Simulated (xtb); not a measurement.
# CH10BN2Si− (SMILES CN[BH2-]N[SiH3]) at GFN2-xTB

Wanted: a structure relaxation of CH10BN2Si−. 

The results are computed with xtb 6.7.1.

10 further runs of the same task are left out: 10 set aside as unsound or not needed.

### Step 1. The molecule

CH10BN2Si−: 15 atoms, total charge -1, spin state singlet. SMILES: `CN[BH2-]N[SiH3]`. The shape is that of a GFN2-xTB optimisation. This is one conformer, not always the lowest. The run starts from this shape.

Bond lengths: C1–N2 1.434 Å, N2–B3 1.557 Å, B3–N4 1.553 Å, N4–Si5 1.677 Å, C1–H6 1.093 Å, C1–H7 1.113 Å, C1–H8 1.103 Å, N2–H9 1.018 Å, B3–H10 1.220 Å, B3–H11 1.230 Å, N4–H12 1.010 Å, Si5–H13 1.497 Å, Si5–H14 1.490 Å, Si5–H15 1.477 Å. Some angles: C1–N2–B3 114.4°, N2–B3–N4 107.9°, B3–N4–Si5 126.3°, C1–N2–H9 108.9°, B3–N2–H9 108.1°, N2–C1–H6 108.3°, N2–C1–H7 114.9°, N2–C1–H8 111.3°, N2–B3–H10 108.6°, N2–B3–H11 111.6°.

### Step 2. A structure relaxation at GFN2-xTB

The input, .CHRG:

```
-1
```

The input, .UHF:

```
0
```

The input, input.xyz:

```xyz
15

C     -1.61658000     0.99977000     1.56261000
N     -1.05371000     0.55869000     0.31988000
B     -0.17092000    -0.71926000     0.43057000
N      0.40203000    -1.02740000    -0.97959000
Si     1.80459000    -0.39005000    -1.64334000
H     -2.24063000     0.19558000     1.96028000
H     -0.87288000     1.24798000     2.35205000
H     -2.25202000     1.88981000     1.42114000
H     -0.48007000     1.30622000    -0.06542000
H     -0.87517000    -1.64919000     0.78655000
H      0.76787000    -0.55548000     1.20771000
H     -0.35641000    -1.20246000    -1.62242000
H      1.99155000     1.08413000    -1.82287000
H      1.95422000    -0.92695000    -3.02545000
H      2.99813000    -0.81139000    -0.88170000
```

The run is started by

```sh
$ xtb input.xyz --opt vtight --gfn 2 | tee out.txt
```

The log of the run:

```text
* xtb version 6.7.1
   ID    Z sym.   atoms
    1    6 C      1
    2    7 N      2, 4
    3    5 B      3
    4   14 Si     5
    5    1 H      6-15

           -------------------------------------------------
          |                Calculation Setup                |
           -------------------------------------------------

          program call               : xtb input.xyz --opt vtight --gfn 2
          coordinate file            : input.xyz
          omp threads                :                     1

           -------------------------------------------------
          |                 G F N 2 - x T B                 |
           -------------------------------------------------

      * Hamiltonian:
        H0-scaling (s, p, d)           1.850000    2.230000    2.230000
        zeta-weighting                 0.500000
      * Dispersion:
        s8                             2.700000
        a1                             0.520000
        a2                             5.000000
        s9                             5.000000
      * Repulsion:
        kExp                           1.500000    1.000000
        rExp                           1.000000
      * Coulomb:
        alpha                          2.000000
        third order                    shell-resolved
        anisotropic                    true
        a3                             3.000000
        a5                             4.000000
        cn-shift                       1.200000
        cn-exp                         4.000000
        max-rad                        5.000000

          ...................................................
          :                      SETUP                      :
          :.................................................:
          :  # basis functions                  36          :
          :  # atomic orbitals                  35          :
          :  # shells                           21          :
          :  # electrons                        32          :
          :  max. iterations                   250          :
          :  Hamiltonian                  GFN2-xTB          :
          :  restarted?                      false          :
          :  GBSA solvation                  false          :
          :  PC potential                    false          :
          :  electronic temp.          300.0000000     K    :
          :  accuracy                    1.0000000          :
          :  -> integral cutoff          0.2500000E+02      :
          :  -> integral neglect         0.1000000E-07      :
          :  -> SCF convergence          0.1000000E-05 Eh   :
          :  -> wf. convergence          0.1000000E-03 e    :
          :  Broyden damping             0.4000000          :
          :  net charge                         -1          :
          :  unpaired electrons                  0          :
          ...................................................

 iter      E             dE          RMSdq      gap      omega  full diag
   1    -16.1995681 -0.161996E+02  0.685E+00    4.82       0.0  T
   2    -16.4342903 -0.234722E+00  0.432E+00    4.20       1.0  T
   3    -16.4436532 -0.936289E-02  0.223E+00    4.24       1.0  T
[... 9 lines of this table left out ...]
  13    -16.4550043 -0.427214E-09  0.136E-04    4.32     189.3  T

   *** convergence criteria satisfied after 13 iterations ***

         #    Occupation            Energy/Eh            Energy/eV
      -------------------------------------------------------------
         1        2.0000           -0.5284151             -14.3789
       ...           ...                  ...                  ...
        10        2.0000           -0.2606223              -7.0919
        11        2.0000           -0.2560522              -6.9675
        12        2.0000           -0.2245285              -6.1097
[... 8 lines of this table left out ...]
        21                          0.1496221               4.0714
       ...                                ...                  ...
        35                          0.8989090              24.4606
      -------------------------------------------------------------
                  HL-Gap            0.1587097 Eh            4.3187 eV
             Fermi-level           -0.0657612 Eh           -1.7895 eV

 SCC (total)                   0 d,  0 h,  0 min,  0.021 sec
 SCC setup                      ...        0 min,  0.000 sec (  1.199%)
 Dispersion                     ...        0 min,  0.000 sec (  0.646%)
 classical contributions        ...        0 min,  0.000 sec (  0.242%)
 integral evaluation            ...        0 min,  0.003 sec ( 12.996%)
 iterations                     ...        0 min,  0.012 sec ( 54.572%)
 molecular gradient             ...        0 min,  0.006 sec ( 29.186%)
 printout                       ...        0 min,  0.000 sec (  1.022%)

[... 3 lines left out ...]
         :: total energy             -16.287386245321 Eh    ::
[... 39 lines left out ...]
          :   energy convergence         0.1000000E-06 Eh   :
          :   grad. convergence          0.2000000E-03 Eh/α :
[... 26 lines left out ...]
 * total energy  :   -16.2873862 Eh     change       -0.6274803E-10 Eh
[... 17 lines left out ...]
 * total energy  :   -16.2873896 Eh     change       -0.3312211E-05 Eh
[... 17 lines left out ...]
 * total energy  :   -16.2873920 Eh     change       -0.2477384E-05 Eh
[... 16 lines left out ...]
 * total energy  :   -16.2873933 Eh     change       -0.1286109E-05 Eh
[... 15 lines left out ...]
 * total energy  :   -16.2873939 Eh     change       -0.5936852E-06 Eh
[... 15 lines left out ...]
 * total energy  :   -16.2873944 Eh     change       -0.4870455E-06 Eh
[... 16 lines left out ...]
 * total energy  :   -16.2873949 Eh     change       -0.5130493E-06 Eh
[... 16 lines left out ...]
 * total energy  :   -16.2873954 Eh     change       -0.4488935E-06 Eh
[... 15 lines left out ...]
 * total energy  :   -16.2873957 Eh     change       -0.2924517E-06 Eh
[... 15 lines left out ...]
 * total energy  :   -16.2873958 Eh     change       -0.1841840E-06 Eh
[... 15 lines left out ...]
 * total energy  :   -16.2873960 Eh     change       -0.1240060E-06 Eh
[... 15 lines left out ...]
 * total energy  :   -16.2873961 Eh     change       -0.8721919E-07 Eh
[... 4 lines left out ...]
   *** GEOMETRY OPTIMIZATION CONVERGED AFTER 12 ITERATIONS ***
[... 2 lines left out ...]
 total energy gain   :        -0.0000098 Eh       -0.0062 kcal/mol
[... 15 lines left out ...]
 final structure:
[... 42 lines left out ...]
          |                Final Singlepoint                |
[... 18 lines left out ...]
          :  -> SCF convergence          0.1000000E-05 Eh   :
          :  -> wf. convergence          0.1000000E-03 e    :
[... 10 lines left out ...]
   *** convergence criteria satisfied after 3 iterations ***
[... 25 lines left out ...]
         :::::::::::::::::::::::::::::::::::::::::::::::::::::
         ::                     SUMMARY                     ::
         :::::::::::::::::::::::::::::::::::::::::::::::::::::
         :: total energy             -16.287396051692 Eh    ::
         :: gradient norm              0.000047247716 Eh/a0 ::
         :: HOMO-LUMO gap              4.323421705588 eV    ::
         ::.................................................::
         :: SCC energy               -16.454878663494 Eh    ::
         :: -> isotropic ES            0.172216477643 Eh    ::
         :: -> anisotropic ES          0.015829415537 Eh    ::
         :: -> anisotropic XC          0.008932692305 Eh    ::
         :: -> dispersion             -0.012220109070 Eh    ::
         :: repulsion energy           0.167482611802 Eh    ::
         :: add. restraining           0.000000000000 Eh    ::
         :: total charge              -1.000000000000 e     ::
         :::::::::::::::::::::::::::::::::::::::::::::::::::::

           -------------------------------------------------
          |                Property Printout                |
           -------------------------------------------------

    * Orbital Energies and Occupations

         #    Occupation            Energy/Eh            Energy/eV
      -------------------------------------------------------------
         1        2.0000           -0.5285570             -14.3828
       ...           ...                  ...                  ...
         4        2.0000           -0.3634429              -9.8898
         5        2.0000           -0.3384156              -9.2088
         6        2.0000           -0.3290953              -8.9551
[... 20 lines of this table left out ...]
        27                          0.3878822              10.5548
       ...                                ...                  ...
        35                          0.8988781              24.4597
      -------------------------------------------------------------
                  HL-Gap            0.1588828 Eh            4.3234 eV
             Fermi-level           -0.0658046 Eh           -1.7906 eV

     #   Z          covCN         q      C6AA      α(0)
     1   6 C        3.681     0.027    20.329     6.457
     2   7 N        2.598    -0.402    30.437     8.194
     3   5 B        3.509     0.294    17.066     6.857
[... 11 lines of this table left out ...]
    15   1 H        0.914    -0.162     8.345     4.519

 Mol. C6AA /au·bohr⁶  :       3060.546705
 Mol. C8AA /au·bohr⁸  :      75604.376808
 Mol. α(0) /au        :         89.517512

Wiberg/Mayer (AO) data.
largest (>0.10) Wiberg bond orders for each atom

 ---------------------------------------------------------------------------
     #   Z sym  total        # sym  WBO       # sym  WBO       # sym  WBO
 ---------------------------------------------------------------------------
     1   6 C    3.999 --     2 N    1.058     6 H    0.984     8 H    0.979
                             7 H    0.966
     2   7 N    2.964 --     1 C    1.058     9 H    0.974     3 B    0.858
     3   5 B    3.527 --    10 H    0.906    11 H    0.903     2 N    0.858
                             4 N    0.830
     4   7 N    3.274 --     5 Si   1.356    12 H    0.970     3 B    0.830
     5  14 Si   4.000 --     4 N    1.356    15 H    0.879    13 H    0.871
                            14 H    0.859
     6   1 H    1.000 --     1 C    0.984
     7   1 H    0.999 --     1 C    0.966
     8   1 H    0.999 --     1 C    0.979
[... 6 lines of this table left out ...]
    15   1 H    0.974 --     5 Si   0.879
 ---------------------------------------------------------------------------

Topologies differ in total number of bonds
Writing topology from bond orders to xtbtopo.mol

molecular dipole:
                 x           y           z       tot (Debye)
 q only:       -0.451       0.789      -0.097
   full:       -0.476       1.136       0.105       3.141
molecular quadrupole (traceless):
                xx          xy          yy          xz          yz          zz
 q only:       -2.004       2.195       3.199       7.038      -0.441      -1.195
  q+dip:       -2.976       3.331       4.499       9.222      -0.105      -1.523
   full:       -3.420       2.502       3.711       8.261       0.526      -0.291

           -------------------------------------------------
          |                Geometry Summary                 |
           -------------------------------------------------

      molecular mass/u    :       89.0000766
   center of mass at/Å    :        0.2348658      -0.1458446      -0.3539308
  moments of inertia/u·Å² :        0.4504633E+02   0.3273494E+03   0.3443053E+03
rotational constants/cm⁻¹ :        0.3742287E+00   0.5149736E-01   0.4896130E-01

 * 14 selected distances

     #   Z          #   Z                                           value/Å
     1   6 C        2   7 N                                       1.4338144
     2   7 N        3   5 B                                       1.5574247
     3   5 B        4   7 N                                       1.5529357
     4   7 N        5  14 Si                                      1.6780107 (max)
     1   6 C        6   1 H                                       1.0931061
     1   6 C        7   1 H                                       1.1127130
     1   6 C        8   1 H                                       1.1029285
     2   7 N        9   1 H                                       1.0180745
     3   5 B       10   1 H                                       1.2195422
     3   5 B       11   1 H                                       1.2301934
     4   7 N       12   1 H                                       1.0091253 (min)
     5  14 Si      13   1 H                                       1.4967054
     5  14 Si      14   1 H                                       1.4899933
     5  14 Si      15   1 H                                       1.4771933

 * 7 distinct bonds (by element types)

   Z      Z             #   av. dist./Å        max./Å        min./Å
   1 H    5 B           2     1.2248678     1.2301934     1.2195422
   1 H    6 C           3     1.1029158     1.1127130     1.0931061
   1 H    7 N           2     1.0135999     1.0180745     1.0091253
   5 B    7 N           2     1.5551802     1.5574247     1.5529357
   6 C    7 N           1     1.4338144     1.4338144     1.4338144
   1 H   14 Si          3     1.4879640     1.4967054     1.4771933
   7 N   14 Si          1     1.6780107     1.6780107     1.6780107

optimized geometry written to: xtbopt.xyz

           -------------------------------------------------
          | TOTAL ENERGY              -16.287396051692 Eh   |
          | GRADIENT NORM               0.000047247716 Eh/α |
          | HOMO-LUMO GAP               4.323421705588 eV   |
           -------------------------------------------------

------------------------------------------------------------------------
------------------------------------------------------------------------
 total:
 * wall-time:     0 d,  0 h,  0 min,  0.237 sec
 *  cpu-time:     0 d,  0 h,  0 min,  0.230 sec
 * ratio c/w:     0.973 speedup
 SCF:
 * wall-time:     0 d,  0 h,  0 min,  0.021 sec
 *  cpu-time:     0 d,  0 h,  0 min,  0.021 sec
 * ratio c/w:     0.991 speedup
 ANC optimizer:
 * wall-time:     0 d,  0 h,  0 min,  0.190 sec
 *  cpu-time:     0 d,  0 h,  0 min,  0.186 sec
 * ratio c/w:     0.975 speedup
```

Standard error:

```text
normal termination of xtb
```

It also wrote xtbopt.xyz:

```text
15
 energy: -16.287396051692 gnorm: 0.000047247716 xtb: 6.7.1
C           -1.61393617071619        1.00363282559880        1.55508954576717
N           -1.05930996425952        0.54667334341604        0.31436348311363
B           -0.16886666161133       -0.72528955301359        0.43598711596524
N            0.40524576996341       -1.03769122550079       -0.97270342578437
Si           1.80290703851058       -0.38889199406826       -1.63702409586640
H           -2.23485421680200        0.20424769938153        1.96779392325955
H           -0.86451635624486        1.26280365310102        2.33568573665094
H           -2.25102111147937        1.89147360191626        1.40571590907999
H           -0.49191160253292        1.29114297866525       -0.08601076402348
H           -0.86798379287105       -1.65684567496378        0.79754114341821
H            0.76892737200842       -0.55031299741601        1.21271169042582
H           -0.35566965881765       -1.20379104711554       -1.61438266591642
H            1.99182478031021        1.08793918453118       -1.79001545549522
H            1.93697965490677       -0.89835436120867       -3.03077885159171
H            3.00218491963550       -0.82673643332344       -0.89397328900295
```

Run time: 0.28 s. Hardware: 1 thread of Intel Xeon at 2.50GHz (Skylake/Cascade Lake), shared host.

Steps, from the record of the run:

```csv
step,energy from the first frame kept (eV)
0,0.0000
1,-0.0001
2,-0.0002
3,-0.0002
4,-0.0002
5,-0.0002
6,-0.0002
7,-0.0002
8,-0.0003
9,-0.0003
10,-0.0003
11,-0.0003
```

After the run. Bond lengths: C1–N2 1.434 Å, N2–B3 1.557 Å, B3–N4 1.553 Å, N4–Si5 1.678 Å, C1–H6 1.093 Å, C1–H7 1.113 Å, C1–H8 1.103 Å, N2–H9 1.018 Å, B3–H10 1.220 Å, B3–H11 1.230 Å, N4–H12 1.009 Å, Si5–H13 1.497 Å, Si5–H14 1.490 Å, Si5–H15 1.477 Å. Some angles: C1–N2–B3 114.4°, N2–B3–N4 107.7°, B3–N4–Si5 126.1°, C1–N2–H9 108.8°, B3–N2–H9 108.0°, N2–C1–H6 108.3°, N2–C1–H7 114.9°, N2–C1–H8 111.3°, N2–B3–H10 108.6°, N2–B3–H11 111.7°.

### Step 3. What came out

Level: GFN2-xTB.

```
                      quantity          value
       total energy at the end   -16.28740 Eh
                   HOMO energy       -3.95 eV
                   LUMO energy        0.37 eV
                 HOMO–LUMO gap        4.32 eV
             dispersion energy  -32.08 kJ/mol
mean polarisability (D4 model)     89.5 bohr³
```

**Reading.** At the final geometry: Bond lengths: C1–N2 1.434 Å, N2–B3 1.557 Å, B3–N4 1.553 Å, N4–Si5 1.678 Å, C1–H6 1.093 Å, C1–H7 1.113 Å, C1–H8 1.103 Å, N2–H9 1.018 Å, B3–H10 1.220 Å, B3–H11 1.230 Å, N4–H12 1.009 Å, Si5–H13 1.497 Å, Si5–H14 1.490 Å, Si5–H15 1.477 Å. Some angles: C1–N2–B3 114.4°, N2–B3–N4 107.7°, B3–N4–Si5 126.1°, C1–N2–H9 108.8°, B3–N2–H9 108.0°, N2–C1–H6 108.3°, N2–C1–H7 114.9°, N2–C1–H8 111.3°, N2–B3–H10 108.6°, N2–B3–H11 111.7°. The optimisation took 12 steps and changed the energy by -0.000 eV. Mulliken charges run from -0.41 on N4 to +0.44 on Si5.
